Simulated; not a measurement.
# Rb3YN2: from a guess to a relaxed structure, part 4 of 4

The task: take a trial cell of Rb3YN2 to zero force and stress.

DFT PBE, scalar-relativistic, plane waves, PAW. Earlier steps stand in the parts before.

## Step 7: Changed: ecutrho_ratio 12, mp_grid.shift [0.5, 0.5, 0.5], xc rpbe, ecutwfc left out

File input.yaml:

```yaml
crystal:
  lattice:
    - [7.6666319117, -3.1e-09, 0.0]
    - [-3.8333159531, 6.6394979985, 0.0]
    - [0.0, 0.0, 3.8290041093]
  atoms:
    - { symbol: Rb, position: [0.5, 0.0, 0.5] }
    - { symbol: Rb, position: [0.5, 0.5, 0.5] }
    - { symbol: Rb, position: [0.0, 0.5, 0.5] }
    - { symbol: "Y", position: [0.0, 0.0, 0.0], spin: -0.95 }
    - { symbol: "N", position: [0.3333333333, 0.6666666667, 0.0], spin: 1.58 }
    - { symbol: "N", position: [0.6666666667, 0.3333333333, 0.0], spin: 1.58 }
basis:
  ecutrho_ratio: 12
kpoints:
  mp_grid: { grid: [6, 6, 10], shift: [0.5, 0.5, 0.5] }
hamiltonian:
  xc: rpbe
scf:
  occupations: { method: gaussian, width: 0.1 }
output:
  forces: true
  eigenvalues: true
  stress: true
magnetization:
  spin_polarized: true
```

Command:

```bash
$ dft run input.yaml --threads 1 --pin off --max-ram 2048MiB --backend cpu --events-out ev --progress --plain --runs-dir out
```

Log:

```text
Warning: crystal.symmetry: narrowed to the stabiliser of the k-point mesh — unitary ops 24 → 8; excluded 16 operations that carry a point of the 6×6×10 mesh (shift [0.5, 0.5, 0.5]) off the mesh (the run samples exactly the mesh kpoints.mp_grid names, as under crystal.symmetry.detect: false, and its converged state has the mesh's symmetry, not the crystal's; ε∞, the Born charges and the force constants of a linear response (`dielectric:` by the response, `phonons.method: dfpt`) are averaged over those of the crystal's operations that the state keeps within a tolerance, where `mesh_tensors`, `unaveraged_element` or `gamma_mean_max_change_ev_ang2` stands beside them; a row that `dielectric.field_direction` solves alone is averaged likewise, with nothing beside; a Γ-centred mesh of equal divisions is mapped onto itself by every operation and keeps the whole group, as does a half-shifted one under kpoints.further_shifts: images)
Warning: RAYON_NUM_THREADS=1 ignored (pool sized by the plan → 1); use --threads N
Engine: dft, aarch64-unknown-linux-gnu
Pseudopotentials: kind: paw
Pseudopotential: Rb, paw, valence charge 9, recommended cutoff 420 eV (normal), Rb.paw
Pseudopotential: Y, paw, valence charge 11, recommended cutoff 420 eV (normal), Y.paw
Pseudopotential: N, paw, valence charge 5, recommended cutoff 420 eV (normal), N.paw
Functional definition: RPBE
  parameter kappa = 0.804
  parameter beta = 0.06672455060314922
  exchange = rpbe_x(kappa = kappa, mu = beta*pi^2/3)
  correlation = pbe_c(beta = beta)
Crystal: 6 atoms, lattice volume = 194.906 Å³
Basis set: ecut = 420 eV, 3787 PW (Γ), exchange–correlation on 180×180×90 points (8 copies of the dense FFT grid, shifted against one another)
Bands: 33, of which v1, the nominal top of the filled ones, is band 24 counted from 1 (23 counted from 0)
Symmetry: 8 space group operations
k-points: 60 of 360
Non-local potential: Rb, projectors of the file, l = 0: 3, l = 1: 2, l = 2: 2
Non-local potential: Y, projectors of the file, l = 0: 3, l = 1: 2, l = 2: 2, l = 3: 1
Non-local potential: N, projectors of the file, l = 0: 2, l = 1: 2, l = 2: 1
PAW form: soft (Blöchl's): semilocal exchange-correlation on the pseudo side does not see the compensation charge
PAW frozen core: Rb, regenerated for the run's functional, and the local potential with it (the file was generated under x = pbe(κ = 0.804, μ = 0.2195149727645171), c = pbe(β = 0.06672455060314922))
PAW frozen core: Y, regenerated for the run's functional, and the local potential with it (the file was generated under x = pbe(κ = 0.804, μ = 0.2195149727645171), c = pbe(β = 0.06672455060314922))
PAW frozen core: N, regenerated for the run's functional, and the local potential with it (the file was generated under x = pbe(κ = 0.804, μ = 0.2195149727645171), c = pbe(β = 0.06672455060314922))
PAW one-centre angular grid: Rb, 110 points (default); XC on 64 Gauss nodes
PAW one-centre angular grid: Y, 590 points (default); XC on 64 Gauss nodes
PAW one-centre angular grid: N, 110 points (default); XC on 64 Gauss nodes
Initial density: superposition of atomic densities (chi_scale 0.1, normalization cell, long waves kept (reshape's long-wave potential 0.10 eV rms))
Starting moments: Σ|m| = 4.11 μB on 3 of 6 sites
Initial wavefunctions: pseudopotential atomic-orbital guess
Functional: x = rpbe, c = pbe(β = 0.06672455060314922)
SCF iter   1: F=—  HF=-14442.680661 eV  |F-HF|=—  |Δ(HF+E_count)|=         —  Δρ=3.11e-2 (↑2.19e-2 ↓3.11e-2)  dr2=9.64e0  dr2_m=1.01e-1  M=2.479 μB ∫|m|=5.387 μB  β_m=0.30  ethr=3.10e-3  ⟨swp⟩=7.8  Hψ=17868  notcnv=0
Mixer restart at iter 1: flushing history
preconditioner: auto → Kerker (q_TF=auto, 2.160 Å⁻¹)  [metal: Δε(μ)=0.006 eV  Ē_g=9.540 eV  σ=0.100 eV  W_gap=0.04  n_scr=32 (ndim 8)  ℏωp=15.5 eV  f_vac=0.000  D(μ)=7.71/eV (n_scr^D=68)]
spin=Collinear: Kerker preconditioning applied to the charge; magnetization (m = ρ↑ − ρ↓) channel mixes plain (no charge-response kernel on spin).
SCF iter   2: F=—  HF=-14441.194199 eV  |F-HF|=—  |Δ(HF+E_count)|=    1.49e0  Δρ=1.69e-2 (↑8.61e-3 ↓1.69e-2)  dr2=2.79e0  dr2_m=6.69e-2  M=2.099 μB ∫|m|=5.363 μB  β_m=0.44  ethr=3.10e-3  ⟨swp⟩=2.6  Hψ=7686  notcnv=0  defer=127
SCF iter   3: F=—  HF=-14440.749204 eV  |F-HF|=—  |Δ(HF+E_count)|=   4.45e-1  Δρ=9.53e-3 (↑5.01e-3 ↓9.53e-3)  dr2=4.40e-1  dr2_m=3.23e-2  M=1.499 μB ∫|m|=4.831 μB  β_m=0.72  ethr=3.10e-3  ⟨swp⟩=2.2  Hψ=6180  notcnv=0  defer=148
SCF iter   4: F=—  HF=-14441.560656 eV  |F-HF|=—  |Δ(HF+E_count)|=   8.11e-1  Δρ=8.43e-3 (↑2.54e-3 ↓8.43e-3)  dr2=6.31e-1  dr2_m=2.54e-2  M=1.407 μB ∫|m|=4.480 μB  β_m=0.86  ethr=9.16e-4  ⟨swp⟩=2.3  Hψ=7178  notcnv=0  defer=156
SCF iter   5: F=—  HF=-14441.692757 eV  |F-HF|=—  |Δ(HF+E_count)|=   1.32e-1  Δρ=2.39e-3 (↑1.74e-3 ↓2.39e-3)  dr2=5.79e-2  dr2_m=2.97e-3  M=1.461 μB ∫|m|=4.722 μB  β_m=0.93  ethr=9.16e-4  ⟨swp⟩=3.0  Hψ=6608  notcnv=0  defer=156
SCF iter   6: F=—  HF=-14441.709228 eV  |F-HF|=—  |Δ(HF+E_count)|=   1.65e-2  Δρ=3.93e-3 (↑5.20e-4 ↓3.93e-3)  dr2=1.18e-1  dr2_m=6.52e-3  M=1.446 μB ∫|m|=5.132 μB  β_m=0.97  ethr=1.21e-4  ⟨swp⟩=2.0  Hψ=7704  notcnv=0  defer=192
SCF iter   7: F=—  HF=-14441.713774 eV  |F-HF|=—  |Δ(HF+E_count)|=   4.55e-3  Δρ=1.38e-3 (↑3.61e-4 ↓1.38e-3)  dr2=1.45e-2  dr2_m=9.82e-4  M=1.387 μB ∫|m|=5.062 μB  β_m=0.98  ethr=1.21e-4  ⟨swp⟩=1.7  Hψ=4659  notcnv=0  defer=196
SCF iter   8: F=—  HF=-14441.715147 eV  |F-HF|=—  |Δ(HF+E_count)|=   1.37e-3  Δρ=6.25e-4 (↑1.19e-4 ↓6.25e-4)  dr2=3.05e-3  dr2_m=1.85e-4  M=1.364 μB ∫|m|=5.055 μB  β_m=0.99  ethr=3.02e-5  ⟨swp⟩=1.6  Hψ=4341  notcnv=0  defer=196
SCF iter   9: F=—  HF=-14441.715174 eV  |F-HF|=—  |Δ(HF+E_count)|=   2.71e-5  Δρ=1.92e-4 (↑4.61e-5 ↓1.92e-4)  dr2=3.43e-4  dr2_m=1.70e-5  M=1.356 μB ∫|m|=5.044 μB  β_m=1.00  ethr=6.35e-6  ⟨swp⟩=1.8  Hψ=4309  notcnv=0  defer=196
SCF iter  10: F=—  HF=-14441.715173 eV  |F-HF|=—  |Δ(HF+E_count)|=   1.41e-6  Δρ=2.79e-5 (↑1.20e-5 ↓2.79e-5)  dr2=5.74e-6  dr2_m=3.47e-7  M=1.357 μB ∫|m|=5.031 μB  β_m=1.00  ethr=7.15e-7  ⟨swp⟩=2.0  Hψ=4319  notcnv=0  defer=196
SCF iter  11: F=—  HF=-14441.715179 eV  |F-HF|=—  |Δ(HF+E_count)|=   5.95e-6  Δρ=5.99e-6 (↑5.72e-6 ↓5.99e-6)  dr2=4.95e-7  dr2_m=7.49e-9  M=1.358 μB ∫|m|=5.031 μB  β_m=1.00  ethr=1.20e-8  ⟨swp⟩=2.4  Hψ=6203  notcnv=0  defer=196
SCF iter  12: F=—  HF=-14441.715179 eV  |F-HF|=—  |Δ(HF+E_count)|=   3.72e-7  Δρ=3.98e-6 (↑1.72e-6 ↓3.98e-6)  dr2=9.62e-8  dr2_m=6.18e-9  M=1.358 μB ∫|m|=5.030 μB  β_m=1.00  ethr=1.03e-9  ⟨swp⟩=2.1  Hψ=6077  notcnv=0  defer=196
SCF iter  13: F=-14441.715179 eV  HF=-14441.715179 eV  |F-HF|=4.39e-8  |Δ(HF+E_count)|=   4.24e-8  Δρ=2.77e-6 (↑8.42e-7 ↓2.77e-6)  dr2=6.17e-8  dr2_m=4.20e-9  M=1.358 μB ∫|m|=5.030 μB  ethr=2.00e-10  ⟨swp⟩=9.4  Hψ=16508  notcnv=0
SCF 1 converged in 13 iterations: F = -14441.715179 eV  dr2 = 6.17e-8
SCF converged after 13 iterations
Magnetization: 1.3582 μB (24.6791 up, 23.3209 down)
Absolute magnetization: 5.0269 μB (∫|ρ↑−ρ↓|, with the PAW one-centre terms)
Spin contamination: 1.4866 ħ² per cell (⟨S²⟩ above its minimum at these occupations)
Per-site moments (μB) at R_I (Å): [(0.010260081296629125, 1.2071121531342688), (0.010278371807086056, 1.2071121531342688), (0.010260081296628924, 1.2071121531342686), (-0.8975318767337808, 1.57946419508625), (1.4612818623732995, 1.2071121531342688), (1.461281862373299, 1.2071121531342686)]
Free energy (F): -14441.715179 eV
Harris-Foulkes:  -14441.715179 eV  (|F-HF|=4.39e-8)
Internal energy: -14441.683958 eV  (E = F + TS)
E sigma→0 (E₀):  -14441.699568 eV
Entropy (-TS):   -0.031221 eV (-5.204 meV/atom)
Fermi energy:    5.190054 eV
--- Per-component energies (eV) ---
  E_band       = -403.205971
  E_kinetic    = 1130.446555
  E_local      = -2832.096858  (includes V_loc(G=0)·N_el)
  E_nonlocal   = 659.473580
  E_hartree    = 796.089884
  E_xc         = -683.595503
  E_vxc        = -757.001984  (∫ρ·V_xc dr)
  E_paw        = -10958.971018  (= ΣΔE_a)
  E_vpaw       = -196.204515  (= ΣTr[D̂ρ^β])
  E_aug_tail   = -0.000000  (compensation charges beyond the density's cutoff)
  E_ewald      = -2552.723821
  E_core_change = -0.306777  (= ΣΔE_core)
  E_smearing   = -0.031221  (= −TS)
  E_closure    = 0.000000  (closes the sum)
  Σ components = -14441.715179   (vs F -14441.715179, Δ=0.00e0)
--- Forces (eV/Å), atoms counted from 1 ---
  atom   1  Rb    -0.00000000     0.00000000     0.00000000
  atom   2  Rb    -0.00000000     0.00000000     0.00000000
  atom   3  Rb     0.00000000    -0.00000000     0.00000000
  atom   4  Y     -0.00000000     0.00000000     0.00000000
  atom   5  N     -0.00020122     0.00011617    -0.00000000
  atom   6  N      0.00020122    -0.00011617     0.00000000
  max |Σ_I F_I| component: 0.00e0 eV/Å
--- Stress (GPa, compression-positive) ---
        1.413892      -0.001016       0.000000
       -0.001016       1.412719       0.000000
        0.000000       0.000000       1.605298
  P = ⅓ Tr σ = 1.4773 GPa (14.773 kbar)
--- Band table (eV; the first three rows and the last of 120) ---
  k-point 0 ↑: bands = ["-38.9378", "-21.5944", "-21.5268", "-21.5237", "-18.9285", "-18.9283", "-18.5487", "-8.4297", "-7.8761", "-6.0376", "-6.0269", "-5.6575", "-5.4618", "-5.4392", "-5.3999", "-5.3329", "-5.3213", "-5.1884", "3.0701", "3.2337", "3.2954", "3.2994", "3.4981", "4.0030", "4.0145", "5.8477", "6.3420", "6.3805", "7.3234", "7.4112", "7.8426", "7.9233", "9.7551"]
  k-point 1 ↑: bands = ["-38.9363", "-21.5853", "-21.5189", "-21.5159", "-18.9262", "-18.9260", "-18.5744", "-8.3428", "-7.9452", "-6.0210", "-6.0076", "-5.6463", "-5.4906", "-5.4847", "-5.4401", "-5.4222", "-5.3323", "-5.3028", "3.1015", "3.1863", "3.4108", "3.4604", "3.6074", "3.8968", "3.9613", "6.0406", "6.4163", "6.4508", "6.8347", "6.8793", "8.1922", "8.3055", "10.0908"]
  k-point 2 ↑: bands = ["-38.9340", "-21.5705", "-21.5061", "-21.5031", "-18.9223", "-18.9221", "-18.6156", "-8.1839", "-8.0574", "-5.9917", "-5.9763", "-5.7149", "-5.6313", "-5.6208", "-5.5106", "-5.4788", "-5.3949", "-5.2789", "2.8491", "3.1845", "3.6424", "3.6851", "3.7107", "3.7290", "4.2578", "6.2894", "6.3722", "6.4270", "6.5903", "6.6049", "8.4005", "8.4851", "10.1341"]
  k-point 59 ↓: bands = ["-39.3077", "-21.5199", "-21.4931", "-21.4733", "-19.3713", "-19.3712", "-19.2066", "-6.7318", "-6.4230", "-5.9957", "-5.8863", "-5.8350", "-5.8326", "-5.7117", "-5.6041", "-5.3551", "-4.9863", "-4.5801", "4.2005", "4.5000", "4.7421", "4.7997", "5.1172", "5.1772", "5.2372", "5.5077", "5.7311", "5.9576", "6.1044", "6.1071", "8.1582", "8.2279", "8.9544"]
```

It took 67 s on 1 thread of Arm Neoverse V1, shared host; peak memory 1.2 GiB.

```
    run     ending   energy change  pressure (GPa)  gap (eV)  abs. moment (μB)  force (eV/Å)  cycles  time
 step 6  converged               -             0.0      0.00              4.82          0.00       -  90 s
variant  converged  not comparable             1.5      0.00              5.03          0.00      13  67 s
```

A change of functional puts the total energy on another scale; the pressure goes from 0.0 to 1.5 GPa and the absolute moment goes from 4.82 to 5.03 μB. The numerical grids and k-point mesh changed too.

## Step 8: Results

This closing draws on all 4 parts. Changes of volume or cell count from the first structure of part 1.

| quantity | value |
| --- | --- |
| symmetry at the end (tolerance 0.05 Å) | space group P6/mmm (No. 191) |
| conventional cell | a = 7.667 Å, b = 7.667 Å, c = 3.829 Å, α = 90.00°, β = 90.00°, γ = 120.00° |
| volume | 32.48 Å³/atom |
| energy over the elements (uncorrected; H, N, O, F and Cl as molecules) | +1.20 eV/atom |
| gap on the mesh | none (metal) |
| total moment | 1.43 μB/cell |

What this shows: The space group P6/mmm (No. 191) is kept, and the volume per atom grows by 18.6 % from the first guess. The formation energy is positive, so the separate elements lie lower. No finished test with a distortion of lower symmetry is shown, so the end may be a saddle point. Other magnetic orders were not searched.
